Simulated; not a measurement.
# GaH5Se: the cost of one run

Computed with an electronic-structure code, Gaussian basis. Level: PBE0-D4, def2-SVP first, then def2-TZVP.

## Step 1: The system as given

The guess: 7 atoms, charge 0, spin multiplicity 1.

Atoms are counted from 1 here; the program's logs count them from 0.

Bond lengths: Ga1–H3 1.555 Å, Ga1–H4 1.559 Å, Ga1–Se6 2.825 Å, Se6–H7 1.441 Å. Angles: H3–Ga1–H4 126.8°, H3–Ga1–Se6 116.3°, H4–Ga1–Se6 112.3°, Ga1–Se6–H7 91.1°.

Geometry (Å):

```xyz
7
charge 0, multiplicity 1
Ga   -0.9723   -0.2869   -0.3324
H     0.8271   -0.2082   -1.2483
H    -1.5618   -1.7081   -0.5591
H    -1.6893    1.0736   -0.5907
H     1.2597   -0.1597   -0.3718
Se    1.0643   -0.0731    1.6135
H     1.0724    1.3623    1.4888
```

Distances that are to change: Ga1–Se6 2.82 Å, H2–H5 0.98 Å, Ga1–H2 2.02 Å, H5–Se6 2.00 Å.

## Step 2: Relaxing the guess with the reacting distances held

File hold/in.yaml:

```yaml
crystal:
  periodic: [false, false, false]
  atoms:
    - {symbol: Ga, position_ang: [-0.972300, -0.286900, -0.332400]}
    - {symbol: H, position_ang: [0.827100, -0.208200, -1.248300]}
    - {symbol: H, position_ang: [-1.561800, -1.708100, -0.559100]}
    - {symbol: H, position_ang: [-1.689300, 1.073600, -0.590700]}
    - {symbol: H, position_ang: [1.259700, -0.159700, -0.371800]}
    - {symbol: Se, position_ang: [1.064300, -0.073100, 1.613500]}
    - {symbol: H, position_ang: [1.072400, 1.362300, 1.488800]}
basis:
  gaussian: {orbitals: def2-SVP}
hamiltonian: {xc: pbe0, dispersion: d4}
relax: {f_tol: 0.08, max_steps: 120, escape_saddle: false, constraints: [{distance: [0, 5]}, {distance: [1, 4]}, {distance: [0, 1]}, {distance: [4, 5]}]}
```

On the command line:

```console
$ dft run in.yaml --threads 2 --pin off --events-out ev --progress --plain --max-ram 4352MiB
```

**Question.** How long does this run take on 2 threads of Arm Neoverse V2, shared host?

About 12 s.
